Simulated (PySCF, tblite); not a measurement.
# C4H6GeN2O: geometry, infrared bands and NMR shifts

Wanted: the infrared bands and NMR shifts of C4H6GeN2O (`[GeH3]/[CH]=C/c1ncon1`), by calculation.

Computed with tblite 0.8.0 and PySCF 2.14.0, with density-fitted response routines of our own, on a single molecule in the gas phase. Atoms count from 0, in the outputs and in this text.

**1. The starting structure**

14 atoms, charge 0, multiplicity 1; geometry from: force field or distance geometry start.

Bonds of the start (Å): Ge0–C1 1.93, C1–C2 1.33, C2–C3 1.48, C3–N4 1.35, N4–C5 1.35, C5–O6 1.33, O6–N7 1.31, N7–C3 1.36, Ge0–H8 1.56, Ge0–H9 1.53, Ge0–H10 1.55, C1–H11 1.08, C2–H12 1.09, C5–H13 1.09.

**2. Relaxing the molecule with GFN2-xTB**

The job: settings as JSON, then the geometry in Å.

```
{"job": {"kind": "relax", "xc": "GFN2-xTB", "basis": "xTB"}, "charge": 0, "multiplicity": 1}
Ge     2.931700     0.306500     0.354400
C      1.013700     0.514200     0.454200
C      0.286700    -0.542900     0.118100
C     -1.185400    -0.439300     0.168300
N     -1.943400     0.605800     0.566000
C     -3.250600     0.282000     0.469800
O     -3.297400    -0.969200     0.033900
N     -2.075100    -1.420200    -0.140200
H      3.315000    -0.945300    -0.492100
H      3.563000     0.151100     1.740900
H      3.467800     1.600100    -0.304300
H      0.549400     1.424700     0.794100
H      0.733200    -1.478500    -0.211300
H     -4.109400     0.910400     0.705900
```

Command:

```bash
OMP_NUM_THREADS=1 python probes_run.py task.json out
```

This one command runs all jobs of the session in turn.

Log:

```text
step      E/eV     max force
  0    -635.72626    3.344
  1    -636.06773    1.395
  2    -636.17429    0.821
  3    -636.22517    0.646
  4    -636.25280    0.485
  5    -636.26556    0.433
  6    -636.27454    0.363
  7    -636.28057    0.257
  8    -636.28424    0.214
  9    -636.28627    0.137
 10    -636.28727    0.088
 11    -636.28799    0.105
 12    -636.28878    0.106
 13    -636.28954    0.078
 14    -636.29010    0.057
 15    -636.29042    0.042
 16    -636.29064    0.037
 17    -636.29083    0.043
 18    -636.29101    0.040
 19    -636.29121    0.039
 20    -636.29140    0.043
 21    -636.29158    0.039
 22    -636.29173    0.037
 23    -636.29188    0.040
 24    -636.29208    0.054
 25    -636.29234    0.065
 26    -636.29261    0.049
 27    -636.29284    0.033
 28    -636.29299    0.027
 29    -636.29311    0.036
 30    -636.29325    0.039
 31    -636.29346    0.037
 32    -636.29375    0.049
 33    -636.29407    0.044
 34    -636.29428    0.034
 35    -636.29438    0.024
 36    -636.29445    0.023
 37    -636.29456    0.031
 38    -636.29472    0.040
 39    -636.29491    0.047
 40    -636.29507    0.035
 41    -636.29518    0.026
 42    -636.29528    0.026
 43    -636.29538    0.025
 44    -636.29545    0.019
 45    -636.29549    0.018
 46    -636.29552    0.017
 47    -636.29557    0.021
 48    -636.29564    0.026
 49    -636.29572    0.024
 50    -636.29577    0.019
 51    -636.29580    0.014
 52    -636.29583    0.021
 53    -636.29587    0.023
 54    -636.29592    0.025
 55    -636.29598    0.031
 56    -636.29604    0.030
 57    -636.29612    0.026
 58    -636.29621    0.029
 59    -636.29628    0.022
 60    -636.29634    0.018
 61    -636.29638    0.018
 62    -636.29645    0.024
 63    -636.29653    0.039
 64    -636.29665    0.043
 65    -636.29676    0.033
 66    -636.29686    0.024
 67    -636.29694    0.024
 68    -636.29703    0.029
 69    -636.29718    0.040
 70    -636.29741    0.043
 71    -636.29765    0.037
 72    -636.29781    0.031
 73    -636.29789    0.026
 74    -636.29794    0.020
 75    -636.29797    0.013
 76    -636.29799    0.019
 77    -636.29801    0.006
```

The steps of the relaxation: (not every step is listed)

```tsv
step	energy from step 0 (eV)	largest force (eV/Å)
0	0.0000	3.3443
1	-0.3415	1.3949
2	-0.4480	0.8214
3	-0.4989	0.6464
4	-0.5265	0.4847
5	-0.5393	0.4332
6	-0.5483	0.3626
7	-0.5543	0.2575
8	-0.5580	0.2136
14	-0.5638	0.0571
20	-0.5651	0.0426
26	-0.5663	0.0493
32	-0.5675	0.0493
38	-0.5685	0.0404
44	-0.5692	0.0190
50	-0.5695	0.0192
56	-0.5698	0.0299
62	-0.5702	0.0242
68	-0.5708	0.0294
72	-0.5716	0.0314
73	-0.5716	0.0263
74	-0.5717	0.0196
75	-0.5717	0.0127
76	-0.5717	0.0188
77	-0.5717	0.0062
```

Distances of close pairs at the start and the end, largest changes first:

```tsv
bond	before (Å)	after (Å)	change (Å)
Ge0–H8	1.559	1.490	-0.069
N4–C5	1.350	1.289	-0.062
Ge0–H10	1.547	1.493	-0.054
C3–N7	1.360	1.310	-0.050
O6–N7	1.314	1.357	+0.042
Ge0–H9	1.531	1.493	-0.038
C2–C3	1.477	1.441	-0.035
C3–N4	1.351	1.375	+0.024
```

The end geometry stands in the next job.

**3. Harmonic vibrations with GFN2-xTB**

The job: settings as JSON, then the geometry in Å.

```
{"job": {"kind": "ir", "xc": "GFN2-xTB", "basis": "xTB"}, "charge": 0, "multiplicity": 1}
Ge     2.942503     0.330955     0.370177
C      1.008510     0.418999     0.463235
C      0.196134    -0.552323     0.046524
C     -1.239311    -0.453724     0.131725
N     -1.907666     0.629331     0.651655
C     -3.143326     0.285740     0.527675
O     -3.303890    -0.915338    -0.023250
N     -2.058690    -1.389765    -0.278216
H      3.381780    -0.959552    -0.232469
H      3.531899     0.458679     1.736097
H      3.476669     1.458754    -0.449945
H      0.554923     1.309693     0.880305
H      0.566026    -1.473580    -0.381245
H     -4.006240     0.851658     0.815590
```

Log:

```text
mode    cm-1     km/mol
  1      68.2      0.01
  2      86.5      0.16
  3      96.0      0.49
  4     131.6      0.02
  5     190.4      1.99
  6     311.7      4.64
  7     361.1     18.16
  8     508.6     58.93
  9     514.1     55.54
 10     625.6      1.90
 11     684.4     72.85
 12     684.8     38.49
 13     767.2     43.47
 14     769.6    475.54
 15     778.8      0.07
 16     844.0      6.76
 17     845.9     95.35
 18     862.2    107.65
 19     936.9      9.18
 20    1006.3     21.58
 21    1011.7     46.48
 22    1026.8     72.28
 23    1074.4     11.47
 24    1158.8     11.02
 25    1202.5     54.03
 26    1263.9      0.17
 27    1324.4     60.27
 28    1479.5      1.84
 29    1543.8    130.26
 30    1634.5      4.36
 31    2011.1    165.24
 32    2082.3    424.82
 33    2101.9    425.87
 34    3034.6     10.79
 35    3069.2     18.54
 36    3185.8      0.55
```

Which atoms move in the most intense modes:

```tsv
cm⁻¹	km/mol	atoms
684	72.8	C1 20 %, C3 19 %, N4 15 %, H11 11 %
770	475.5	H9 29 %, H10 29 %, H8 29 %
846	95.3	H8 44 %, H9 19 %, H10 18 %
862	107.7	H10 44 %, H9 43 %, H8 10 %
1544	130.3	C5 36 %, N4 33 %, C3 19 %
2011	165.2	H10 37 %, H9 36 %, H8 27 %
2082	424.8	H10 50 %, H9 49 %
2102	425.9	H8 72 %, H9 14 %, H10 12 %
```

**4. Shielding tensors: PBE0/pcSseg-1**

Same as in step 3 but for these lines:

```diff
@@ -1,2 +1,2 @@
-{"job": {"kind": "ir", "xc": "GFN2-xTB", "basis": "xTB"}, "charge": 0, "multiplicity": 1}
+{"job": {"kind": "nmr", "xc": "PBE0", "basis": "pcSseg-1"}, "charge": 0, "multiplicity": 1}
 Ge     2.942503     0.330955     0.370177
```

Level: GIAO PBE0/pcSseg-1 NMR shielding, non-relativistic, gas phase.

Log:

```text
coarse grid: 58392 points
cycle   1  E = -2416.6972705652  dE =  8.254e-01  |g| = 9.614e-01  |ddm| = 3.765e+00
cycle   2  E = -2416.6480639364  dE =  4.921e-02  |g| = 1.036e+00  |ddm| = 1.037e+00
cycle   3  E = -2416.7783681957  dE = -1.303e-01  |g| = 1.683e-01  |ddm| = 6.686e-01
cycle   4  E = -2416.7830966750  dE = -4.728e-03  |g| = 8.340e-02  |ddm| = 1.668e-01
cycle   5  E = -2416.7843732672  dE = -1.277e-03  |g| = 2.394e-02  |ddm| = 7.070e-02
cycle   6  E = -2416.7844872424  dE = -1.140e-04  |g| = 6.201e-03  |ddm| = 1.932e-02
cycle   7  E = -2416.7844941539  dE = -6.911e-06  |g| = 1.476e-03  |ddm| = 5.093e-03
final grid: 123296 points
cycle   8  E = -2416.7845394632  dE =  1.191e-06  |g| = 2.695e-03  |ddm| = 3.417e-03
cycle   9  E = -2416.7845346123  dE =  4.851e-06  |g| = 5.309e-03  |ddm| = 6.117e-03
cycle  10  E = -2416.7845411809  dE = -6.569e-06  |g| = 3.900e-04  |ddm| = 4.005e-03
cycle  11  E = -2416.7845412116  dE = -3.067e-08  |g| = 6.517e-05  |ddm| = 2.952e-04
cycle  12  E = -2416.7845412125  dE = -9.140e-10  |g| = 1.621e-05  |ddm| = 6.162e-05
converged SCF energy = -2416.7845412125

GIAO shielding tensors (ppm)
atom      isotropic    diamagn.    paramagn.     s11        s22        s33       span
  0 Ge    1563.023    2753.133   -1190.110   1467.756   1540.051   1681.262    213.505
  1 C       42.616     257.925    -215.309    -67.733     16.568    179.014    246.747
  2 C       47.163     251.770    -204.608    -69.763     61.634    149.616    219.379
  3 C       14.239     249.792    -235.553    -75.331     23.096     94.952    170.284
  4 N      -11.187     325.431    -336.618   -185.731    -67.600    219.769    405.499
  5 C       15.804     255.504    -239.700    -65.389     21.340     91.461    156.850
  6 O      -80.265     400.998    -481.262   -229.180   -115.865    104.251    333.431
  7 N     -130.836     324.579    -455.415   -353.512   -113.278     74.284    427.796
  8 H       27.833      28.092      -0.259     21.227     23.335     38.937     17.710
  9 H       27.675      27.560       0.116     21.319     22.417     39.291     17.972
 10 H       27.674      27.739      -0.066     21.324     22.409     39.289     17.965
 11 H       23.711      32.402      -8.691     20.723     21.441     28.971      8.248
 12 H       24.247      32.203      -7.957     20.884     22.114     29.741      8.857
 13 H       23.142      28.347      -5.204     20.529     24.020     24.878      4.349
```

It took 54 s on 1 thread of Arm Neoverse N1, shared host; peak memory 0.89 GiB.

The references, computed at this level on geometries of the same kind, shield at (ppm): ¹H TMS 31.72, ¹³C TMS 186.9, ¹⁵N NH3 267.7, ¹⁷O H2O 336.1, ⁷³Ge GeMe4 1331. Their shielding less the atom's gives the shift. The references are single molecules in the gas phase, so shifts against H2O, NH3, PH3, H3PO4 or CFCl3 are not on the usual liquid scales and can be off by tens of ppm. Atoms listed in one row are averaged.

```tsv
atoms	environment	σ (ppm)	δ (ppm)
C3	substituted aromatic carbon next to a ring nitrogen	14.2	172.7
C5	aromatic CH between two ring heteroatoms	15.8	171.1
C1	alkene CH	42.6	144.3
C2	alkene CH	47.2	139.8
H13	hydrogen on an aromatic CH between two ring heteroatoms	23.14	8.57
H11	hydrogen on an alkene CH	23.71	8.01
H12	hydrogen on an alkene CH	24.25	7.47
H8, H9, H10	hydrogen on a germanium bonded to C	27.73	3.99
Ge0	germanium bonded to C, 3 H	1563	-232
N7	pyridine-type nitrogen of an azole	-130.8	398.6
N4	pyridine-type nitrogen of an azole	-11.2	278.9
O6	aromatic ring oxygen	-80.3	416.3
```

Charges from the same density, by scheme (e):

```tsv
atoms	Mulliken	IAO	Hirshfeld	ESP fit
Ge0	0.35	0.50	0.31	0.33
C1	-0.37	-0.36	-0.11	-0.01
C2	-0.06	-0.15	-0.05	-0.67
C3	0.26	0.20	0.08	1.01
N4	-0.44	-0.34	-0.18	-0.68
C5	0.34	0.18	0.11	0.39
O6	-0.27	-0.15	-0.03	-0.11
N7	-0.15	-0.15	-0.12	-0.48
```

Mayer bond orders: Ge0–C1 0.89, C1–C2 1.78, C2–C3 1.08, C3–N4 1.23, N4–C5 1.71, C5–O6 1.13, O6–N7 0.98, N7–C3 1.59.

Ring of atoms C3, N4, C5, O6, N7: NICS(0) -10.8, NICS(1) -10.7, NICS(1)zz -26.9 ppm (means of both faces).

**5. Summary of results**

| quantity | value |
| --- | --- |
| strongest single infrared mode (GFN2-xTB) | 770 cm⁻¹, 476 km/mol |
| zero-point energy (GFN2-xTB) | 56.2 kcal/mol |
| ¹³C shifts against TMS (PBE0/pcSseg-1) | 172.7, 171.1, 144.3, 139.8 ppm |
| ¹H shifts against TMS (PBE0/pcSseg-1, means over atoms taken as alike) | 8.57, 8.01, 7.47, 3.99 ppm |
| ⁷³Ge shifts against GeMe4 (PBE0/pcSseg-1) | -232 ppm |
| ¹⁵N shifts against NH3 (PBE0/pcSseg-1) | 398.6, 278.9 ppm |
| ¹⁷O shifts against H2O (PBE0/pcSseg-1) | 416.3 ppm |

What this shows: Relaxing lowered the energy by 0.572 eV in 77 steps; the close pair that moved most is Ge0–H8, from 1.559 to 1.490 Å. All 36 modes are real, so the xTB geometry is a minimum. Unscaled tight-binding wavenumbers are off by several per cent, some by more. Its intensities can rank the bands wrongly. At PBE0/pcSseg-1: The widest tensor belongs to N7: span 428 ppm, with a paramagnetic part of -455 ppm. NICS(1)zz of -27 ppm above the planar ring from C3 marks a diatropic (aromatic) ring current. Spin-orbit coupling is left out, which matters for shieldings and couplings at and beside the heavy atoms.
